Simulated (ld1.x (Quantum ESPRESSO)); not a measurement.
# Pseudopotential generation for Yb: TM, PBE

Do these settings give a usable potential? It is generated, then checked for transferability, scattering, ghosts and hardness.

Program: ld1.x (Quantum ESPRESSO) 7.5. Reference atom: PBE, scalar-relativistic, spherical and spin-unpolarised. All values are calculated.

**1. The design**

The settings as typed:

* element: ytterbium (Yb, Z = 70)
* type: norm-conserving Troullier–Martins (Kleinman–Bylander form)
* frozen core: [Xe]
* valence charge: 16
* reference configuration: 4f14 5d0 6s2 6p0
* partial waves: 6s (bound): rc 2.45 bohr; 6p (bound, empty): rc 4.20 bohr; 4f (bound): rc 1.15 bohr; 5d (bound, empty): rc 3.05 bohr
* local potential: the d channel
* core correction: a·sin(br)/r model core inside 0.60 bohr

The nodes and maxima of the atom's own shells, from an earlier all-electron run, set the scale for the radii.

All-electron outer shells of the reference configuration (PBE, scalar-relativistic, ld1.x):

| shell | level (eV) | outermost node (bohr) | outermost maximum (bohr) |
| --- | --- | --- | --- |
| 5s | -54.92 | 0.58 | 1.07 |
| 5p | -27.42 | 0.62 | 1.24 |
| 6s | -3.92 | 1.47 | 3.28 |
| 4f | -3.01 | – | 0.49 |
| 6p | -1.11 | 1.81 | 4.66 |
| 5d | -0.67 | 0.70 | 2.12 |

**2. Generation**

Yb.in reads:

```
 &input
   title='Yb', zed=70., rel=1, dft='PBE', iswitch=3,
   config='[Xe] 4f14 5d0 6s2 6p0',
   nld=4, rlderiv=4.55, eminld=-2.0, emaxld=5.0, deld=0.02
 /
 &inputp
   pseudotype=2, tm=.true., lloc=2,
   nlcc=.true., rcore=0.60,
   file_pseudopw='Yb.UPF', file_wfcaegen='ae.wfc', file_wfcncgen='nc.wfc', file_beta='beta', file_chi='chi'
 /
4
6S  1  0   2.00   0.00  2.45  2.45  0.0
6P  2  1   0.00   0.00  4.20  4.20  0.0
4F  4  3  14.00   0.00  1.15  1.15  0.0
5D  3  2   0.00   0.00  3.05  3.05  0.0
 &test
   configts(1)='4f14 5d0 6s2 6p0'
 /
```

On the command line:

```sh
$ ld1.x < Yb.in > Yb.out
```

The output, Yb.out (without the banner and most projector matrices):

```text
     Program LD1 v.7.5
     --------------------------- All-electron run ----------------------------

     Yb
     scalar relativistic calculation

     atomic number is 70.00
     dft =PBE   lsd =0 sic =0 latt =0  beta=0.20 tr2=1.0E-14
     Exchange-correlation= PBE
                           (   1   4   3   4   0   0   0)
     mesh =1269 r(mesh) =  99.63413 a.u. xmin = -7.00 dx = 0.01250
     1 Ry =  13.60569312 eV, c = 137.03599908

     n l     nl                  e(Ry)          e(Ha)          e(eV)
     1 0     1S 1( 2.00)     -4501.4844     -2250.7422    -61245.8154
     2 0     2S 1( 2.00)      -762.6556      -381.3278    -10376.4579
     2 1     2P 1( 6.00)      -672.0889      -336.0445     -9144.2359
     3 0     3S 1( 2.00)      -171.9014       -85.9507     -2338.8370
     3 1     3P 1( 6.00)      -144.6057       -72.3028     -1967.4603
     4 0     4S 1( 2.00)       -33.8182       -16.9091      -460.1197
     4 1     4P 1( 6.00)       -24.8609       -12.4305      -338.2503
     3 2     3D 1(10.00)      -111.3992       -55.6996     -1515.6638
     5 0     5S 1( 2.00)        -4.0368        -2.0184       -54.9231
     5 1     5P 1( 6.00)        -2.0154        -1.0077       -27.4211
     4 2     4D 1(10.00)       -13.0777        -6.5388      -177.9311
     4 3     4F 1(14.00)        -0.2214        -0.1107        -3.0118
     5 2     5D 1( 0.00)        -0.0489        -0.0245        -0.6658
     6 0     6S 1( 2.00)        -0.2880        -0.1440        -3.9184
     6 1     6P 1( 0.00)        -0.0813        -0.0406        -1.1057

     final scf error:  2.3E-15 reached in  38 iterations

     Etot =  -28119.618122 Ry,  -14059.809061 Ha, -382586.894903 eV

     Ekin =   30648.268580 Ry,   15324.134290 Ha,  416990.937056 eV
     Encl =  -69224.606105 Ry,  -34612.303052 Ha, -941848.747218 eV
     Eh   =   11042.278697 Ry,    5521.139348 Ha,  150237.855324 eV
     Exc  =    -585.559294 Ry,    -292.779647 Ha,   -7966.940066 eV

     normalization and overlap integrals

     s(1S/1S) =  1.000000  <r> =   0.0197  <r2> =    0.0005  r(max) =   0.0123
     s(2S/2S) =  1.000000  <r> =   0.0833  <r2> =    0.0082  r(max) =   0.0708
     s(2P/2P) =  1.000000  <r> =   0.0741  <r2> =    0.0067  r(max) =   0.0572
     s(3S/3S) =  1.000000  <r> =   0.2167  <r2> =    0.0537  r(max) =   0.1997
     s(3P/3P) =  1.000000  <r> =   0.2162  <r2> =    0.0542  r(max) =   0.1972
     s(4S/4S) =  1.000000  <r> =   0.4879  <r2> =    0.2688  r(max) =   0.4557
     s(4P/4P) =  1.000000  <r> =   0.5182  <r2> =    0.3057  r(max) =   0.4790
     s(3D/3D) =  1.000000  <r> =   0.1961  <r2> =    0.0451  r(max) =   0.1595
     s(5S/5S) =  1.000000  <r> =   1.2082  <r2> =    1.6466  r(max) =   1.0661
     s(5P/5P) =  1.000000  <r> =   1.4508  <r2> =    2.4071  r(max) =   1.2386
     s(4D/4D) =  1.000000  <r> =   0.5600  <r2> =    0.3644  r(max) =   0.4912
     s(4F/4F) =  1.000001  <r> =   0.7913  <r2> =    0.8865  r(max) =   0.4851
     s(5D/5D) =  1.000000  <r> =   3.9147  <r2> =   20.6167  r(max) =   2.1202
     s(6S/6S) =  1.000000  <r> =   3.9257  <r2> =   17.6385  r(max) =   3.2838
     s(6P/6P) =  1.000000  <r> =   5.8547  <r2> =   39.8916  r(max) =   4.6600

     ------------------------ End of All-electron run ------------------------

     --------------------- Generating NC pseudopotential ---------------------

      Generating local pot.: lloc=2, matching radius rcloc =   3.0500

      Computing core charge for nlcc:

       r > 0.61 : true rho core
       r < 0.61 : rho core = a sin(br)/r    a=  89.85  b=   4.12

      Integrated core pseudo-charge :  27.20

      Wfc   6S  rcut= 2.463  Using Troullier-Martins method

      Wfc   6P  rcut= 4.164  Using Troullier-Martins method

      Wfc   4F  rcut= 1.164  Using Troullier-Martins method

     ------------------- End of pseudopotential generation -------------------

     [... the all-electron block is printed once more ...]


     Computing logarithmic derivative in   4.57348
     Computing logarithmic derivative in   4.57348
     Computing the partial wave expansion
     R is outside the sphere for l=    0 j= 0.00
     R is outside the sphere for l=    1 j= 0.00
       no projector for channel:   2
     R is outside the sphere for l=    3 j= 0.00

     ---------------------- Testing the pseudopotential ----------------------

     Yb
     scalar relativistic calculation

     atomic number is 70.00   valence charge is 16.00
     dft =PBE   lsd =0 sic =0 latt =0  beta=0.20 tr2=1.0E-14
     mesh =1269 r(mesh) =  99.63413 xmin = -7.00 dx = 0.01250

     n l     nl             e AE (Ry)        e PS (Ry)    De AE-PS (Ry)
     4 3     4F   1(14.00)       -0.22136       -0.22135       -0.00001
     3 2     5D   1( 0.00)       -0.04894       -0.04894        0.00000
     1 0     6S   1( 2.00)       -0.28800       -0.28800       -0.00000
     2 1     6P   1( 0.00)       -0.08127       -0.08127        0.00000

     eps = 2.2E-15  iter = 12

     Etot =  -28119.618122 Ry,  -14059.809061 Ha, -382586.894903 eV
     Etotps =  -317.709428 Ry,    -158.854714 Ha,   -4322.656977 eV

     Ekin =     521.959880 Ry,     260.979940 Ha,    7101.625945 eV
     Encl =    -515.464040 Ry,    -257.732020 Ha,   -7013.245544 eV
     Ehrt =     240.877550 Ry,     120.438775 Ha,    3277.306028 eV
     Ecxc =    -127.535918 Ry,     -63.767959 Ha,   -1735.214559 eV
     (Ecc =     -76.885600 Ry,     -38.442800 Ha,   -1046.081878 eV)
     Epseu=    -437.546900 Ry,    -218.773450 Ha,   -5953.128846 eV

     ---------------------- End of pseudopotential test ----------------------
```

Wall time 2.1 s (1 thread of Neoverse-V2, shared host). (Generation and the later configuration tests together.)

All-electron and pseudo partial waves u(r) = r·R(r), from the program's wave files:

| r (bohr) | 5d AE | 5d PS |
| --- | --- | --- |
| 0.210 | 0.0301 | 0.0037 |
| 0.420 | -0.1803 | 0.0274 |
| 0.630 | -0.0657 | 0.0826 |
| 0.840 | 0.1213 | 0.1674 |
| 1.050 | 0.2717 | 0.2668 |
| 1.260 | 0.3729 | 0.3608 |
| 1.470 | 0.4348 | 0.4333 |
| 1.680 | 0.4691 | 0.4776 |
| 1.890 | 0.4854 | 0.4969 |
| 2.100 | 0.4903 | 0.4992 |
| 2.310 | 0.4882 | 0.4928 |
| 2.520 | 0.4818 | 0.4833 |
| 2.730 | 0.4731 | 0.4733 |
| 2.940 | 0.4631 | 0.4631 |
| 3.150 | 0.4523 | 0.4523 |
| 3.360 | 0.4408 | 0.4408 |
| 3.570 | 0.4288 | 0.4288 |
| 3.780 | 0.4162 | 0.4162 |
| 3.990 | 0.4031 | 0.4031 |
| 4.200 | 0.3896 | 0.3896 |
| 4.410 | 0.3757 | 0.3757 |
| 4.620 | 0.3616 | 0.3616 |
| 4.830 | 0.3475 | 0.3475 |
| 5.040 | 0.3334 | 0.3334 |
| 5.250 | 0.3196 | 0.3196 |
| 5.460 | 0.3060 | 0.3060 |

(Part 1 of 2 ends here.)
